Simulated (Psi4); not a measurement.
# CHBrClF (bromochlorofluoromethane): BHLYP/def2-SVPD

What is the vertical singlet–triplet gap of CHBrClF (bromochlorofluoromethane) at BHLYP/def2-SVPD? 

Program for the calculation: Psi4 1.11.

### 1 The structure to begin with

CHBrClF: 5 atoms, total charge 0, spin state singlet. SMILES: `FC(Cl)Br`. Geometry: relaxed at PBE0-D4/def2-TZVP.

Bond lengths: F1–C2 1.339 Å, C2–Cl3 1.753 Å, C2–Br4 1.934 Å, C2–H5 1.087 Å. Angles: F1–C2–Cl3 109.8°, F1–C2–Br4 109.3°, Cl3–C2–Br4 111.8°, F1–C2–H5 109.9°, Cl3–C2–H5 108.8°, Br4–C2–H5 107.2°.

### 2 Energy and gradient at BHLYP/def2-SVPD

File calc.inp:

```
memory 1.6 GB

molecule {
  0 1
  F     -0.468900     0.166900     1.292700
  C      0.049600     0.103800     0.059700
  Cl     1.396100    -1.018300     0.038800
  Br    -1.333700    -0.411000    -1.190000
  H      0.406800     1.084900    -0.242500
  symmetry c1
  no_reorient
  no_com
}

set basis def2-SVPD
set reference rks
set puream true
set e_convergence 1e-09
set d_convergence 1e-08
set scf_type pk
set dft_radial_points 99
set dft_spherical_points 590

e, wfn = gradient('bhhlyp', return_wfn=True)
oeprop(wfn, 'MULLIKEN_CHARGES', 'LOWDIN_CHARGES', 'WIBERG_LOWDIN_INDICES', title='BHHLYP')
```

Launch:

```sh
$ psi4 -i calc.inp -o calc.out -n 1
```

calc.out:

```text
[...]
  Running in c1 symmetry.
[...]
  Nuclear repulsion =  323.077509493683522
[...]
  Multiplicity = 1
[...]
  Nalpha       = 34
  Nbeta        = 34
[...]
    Number of basis functions: 119
[...]
   @RKS iter   1: -3171.99470590057444   -1.36739e+00   1.07661e-02 DIIS/ADIIS
[...]
   @RKS iter  12: -3172.27101485334288   -1.81899e-12   2.68016e-09 DIIS
[...]
    Orbital Energies [Eh]
    ---------------------
    Doubly Occupied:
       1A   -485.570464     2A   -102.812768     3A    -63.519202
       4A    -57.176598     5A    -57.173508     6A    -57.173467
       7A    -25.366867     8A    -10.809423     9A     -9.923900
      10A     -9.159813    11A     -7.582021    12A     -7.574147
      13A     -7.573985    14A     -6.911653    15A     -6.899473
      16A     -6.899326    17A     -2.885743    18A     -2.881702
      19A     -2.881584    20A     -2.870834    21A     -2.870832
      22A     -1.417380    23A     -1.019522    24A     -0.918540
      25A     -0.776828    26A     -0.665404    27A     -0.621304
      28A     -0.612925    29A     -0.501264    30A     -0.476097
      31A     -0.417745    32A     -0.397314    33A     -0.371131
      34A     -0.363539
[...]
  @RKS Final Energy: -3172.27101485334288
   => Energetics <=
    Nuclear Repulsion Energy =            323.0775094936835217
    One-Electron Energy =               -5051.3447249061318871
    Two-Electron Energy =                1625.4025099570276325
    DFT Exchange-Correlation Energy =     -69.4063093979218877
    Empirical Dispersion Energy =           0.0000000000000000
    VV10 Nonlocal Energy =                  0.0000000000000000
    Total Energy =                      -3172.2710148533428764
[...]
 Multipole Moments:
 ------------------------------------------------------------------------------------
     Multipole            Electronic (a.u.)      Nuclear  (a.u.)        Total (a.u.)
 ------------------------------------------------------------------------------------
 L = 1.  Multiply by 2.5417464519 to convert [e a0] to [Debye]
 Dipole X            :         50.1930500          -50.0049879            0.1880621
 Dipole Y            :         54.2264521          -53.8313053            0.3951468
 Dipole Z            :         55.0089428          -55.2563478           -0.2474050
 Magnitude           :                                                    0.5027102
[...]
  -Total Gradient:
     Atom            X                  Y                   Z
    ------   -----------------  -----------------  -----------------
       1       -0.002733323451     0.000340857012     0.006040867398
       2        0.004471876186    -0.001392534844    -0.002408508245
       3       -0.001830466345     0.001006668382    -0.001045150803
       4       -0.000227110685    -0.000640843834    -0.001334220578
       5        0.000318109051     0.000684654801    -0.001265016486
[...]
  Mulliken Charges: (a.u.)
   Center  Symbol    Alpha    Beta     Spin     Total
       1     F     4.71051  4.71051  0.00000 -0.42102
       2     C     2.63379  2.63379  0.00000  0.73242
       3    CL     8.65415  8.65415  0.00000 -0.30829
       4    BR    17.52742 17.52742  0.00000 -0.05485
       5     H     0.47414  0.47414  0.00000  0.05173
   Total alpha = 34.00000, Total beta = 34.00000, Total charge = -0.00000
  Lowdin Charges: (a.u.)
   Center  Symbol    Alpha    Beta     Spin     Total
       1     F     4.64021  4.64021  0.00000 -0.28043
[...]
```

Run time: 19 s. Hardware: 1 thread of Intel Xeon 6975P-C (Granite Rapids), shared host; peak memory 0.73 GiB.

### 3 The triplet: a single-point energy at UBHLYP/def2-SVPD

File chbrclf.json:

```json
{
  "schema_name": "qcschema_input",
  "schema_version": 1,
  "molecule": {
    "schema_name": "qcschema_molecule",
    "schema_version": 2,
    "symbols": ["F", "C", "Cl", "Br", "H"],
    "geometry": [-0.88609258, 0.31539529, 2.44284896, 0.09373042, 0.19615357, 0.11281665, 2.63824664, -1.92430811, 0.07332137, -2.52032773, -0.77667744, -2.24877409, 0.76874059, 2.05016387, -0.45825859],
    "molecular_charge": 0,
    "molecular_multiplicity": 3,
    "fix_symmetry": "c1"
  },
  "driver": "energy",
  "model": {
    "method": "bhhlyp",
    "basis": "def2-SVPD"
  },
  "keywords": {
    "reference": "uks",
    "puream": true,
    "e_convergence": 1e-09,
    "d_convergence": 1e-08,
    "scf_type": "pk",
    "dft_radial_points": 99,
    "dft_spherical_points": 590,
    "maxiter": 100
  }
}
```

Launch:

```sh
$ psi4 --qcschema chbrclf.json -n 1 --memory 1600MB
```

stdout:

```text
[...]
  Running in c1 symmetry.
[...]
  Nuclear repulsion =  323.077509794036359
[...]
  Multiplicity = 3
[...]
  Nalpha       = 35
  Nbeta        = 33
[...]
    Number of basis functions: 119
[...]
   @UKS iter   1: -3171.70831785880955   -1.08101e+00   1.10238e-02 ADIIS/DIIS
[...]
   @UKS iter  30: -3172.07127065634586   -6.36646e-12   4.96811e-09 DIIS
[...]
   @S^2 Observed:                2.007980499E+00
[...]
    Orbital Energies [Eh]
    ---------------------
    Alpha Occupied:
       1A   -485.627943     2A   -102.802995     3A    -63.574535
       4A    -57.234684     5A    -57.229972     6A    -57.227460
       7A    -25.345534     8A    -10.727803     9A     -9.913261
      10A     -9.218065    11A     -7.571544    12A     -7.564729
      13A     -7.563319    14A     -6.974163    15A     -6.959701
      16A     -6.952315    17A     -2.945266    18A     -2.942141
      19A     -2.936598    20A     -2.926960    21A     -2.926534
      22A     -1.396053    23A     -1.020971    24A     -0.962576
      25A     -0.774171    26A     -0.643655    27A     -0.622377
      28A     -0.605352    29A     -0.503993    30A     -0.484031
      31A     -0.453860    32A     -0.420448    33A     -0.400398
      34A     -0.392804    35A     -0.172602
[...]
  @UKS Final Energy: -3172.07127065634586
   => Energetics <=
    Nuclear Repulsion Energy =            323.0775097940363594
    One-Electron Energy =               -5050.0629272944506738
    Two-Electron Energy =                1624.3358833679205873
    DFT Exchange-Correlation Energy =     -69.4217365238513509
    Empirical Dispersion Energy =           0.0000000000000000
    VV10 Nonlocal Energy =                  0.0000000000000000
    Total Energy =                      -3172.0712706563458596
[...]
 Multipole Moments:
 ------------------------------------------------------------------------------------
     Multipole            Electronic (a.u.)      Nuclear  (a.u.)        Total (a.u.)
 ------------------------------------------------------------------------------------
 L = 1.  Multiply by 2.5417464519 to convert [e a0] to [Debye]
 Dipole X            :         -6.7962714            6.6619543           -0.1343171
 Dipole Y            :         -0.8188142            1.2483283            0.4295142
 Dipole Z            :         -4.6427595            4.2187733           -0.4239862
 Magnitude           :                                                    0.6182943
[...]
```

The result, in JSON:

```text
{
 "driver": "energy",
 "model": {
  "method": "bhhlyp",
  "basis": "def2-SVPD"
 },
 "success": true,
 "return_result": -3172.071270656346,
 "properties": {
  "calcinfo_nbasis": 119,
  "calcinfo_nmo": 119,
  "calcinfo_nalpha": 35,
  "calcinfo_nbeta": 33,
  "calcinfo_natom": 5,
  "nuclear_repulsion_energy": 323.07750979403636,
  "return_energy": -3172.071270656346,
  "scf_one_electron_energy": -5050.062927294451,
  "scf_two_electron_energy": 1624.3358833679206,
  "scf_xc_energy": -69.42173652385135,
  "scf_dipole_moment": [-0.13431714934598737, 0.42951416199281467, -0.42398621312898843],
  "scf_total_energy": -3172.071270656346,
  "scf_iterations": 30
 }
}
```

Run time: 41 s. Hardware: 1 thread of Intel Xeon 6975P-C (Granite Rapids), shared host; peak memory 0.72 GiB.

### 4 Outcome

Level: BHLYP/def2-SVPD.

| quantity | value |
| --- | --- |
| singlet: total energy | -3172.27101 Eh |
| singlet: dipole moment | 1.28 D |
| singlet: HOMO energy | -9.89 eV |
| singlet: LUMO energy | -0.20 eV |
| singlet: HOMO–LUMO gap | 9.69 eV |
| singlet: largest force on an atom | 0.341 eV/Å |
| triplet: total energy | -3172.07127 Eh |
| triplet: dipole moment | 1.57 D |
| triplet: HOMO energy (highest over α and β) | -4.70 eV |
| triplet: ⟨S²⟩ | 2.008 |
| vertical energy of the triplet above the singlet | 5.435 eV |

At this shape the triplet lies 5.44 eV (524 kJ/mol) above the singlet. The largest force (singlet) is 0.34 eV/Å: the shape isn't a stationary point for this species at this level. Mulliken charges (singlet) run from -0.42 on F1 to +0.73 on C2; in a basis this large or diffuse they mean little.
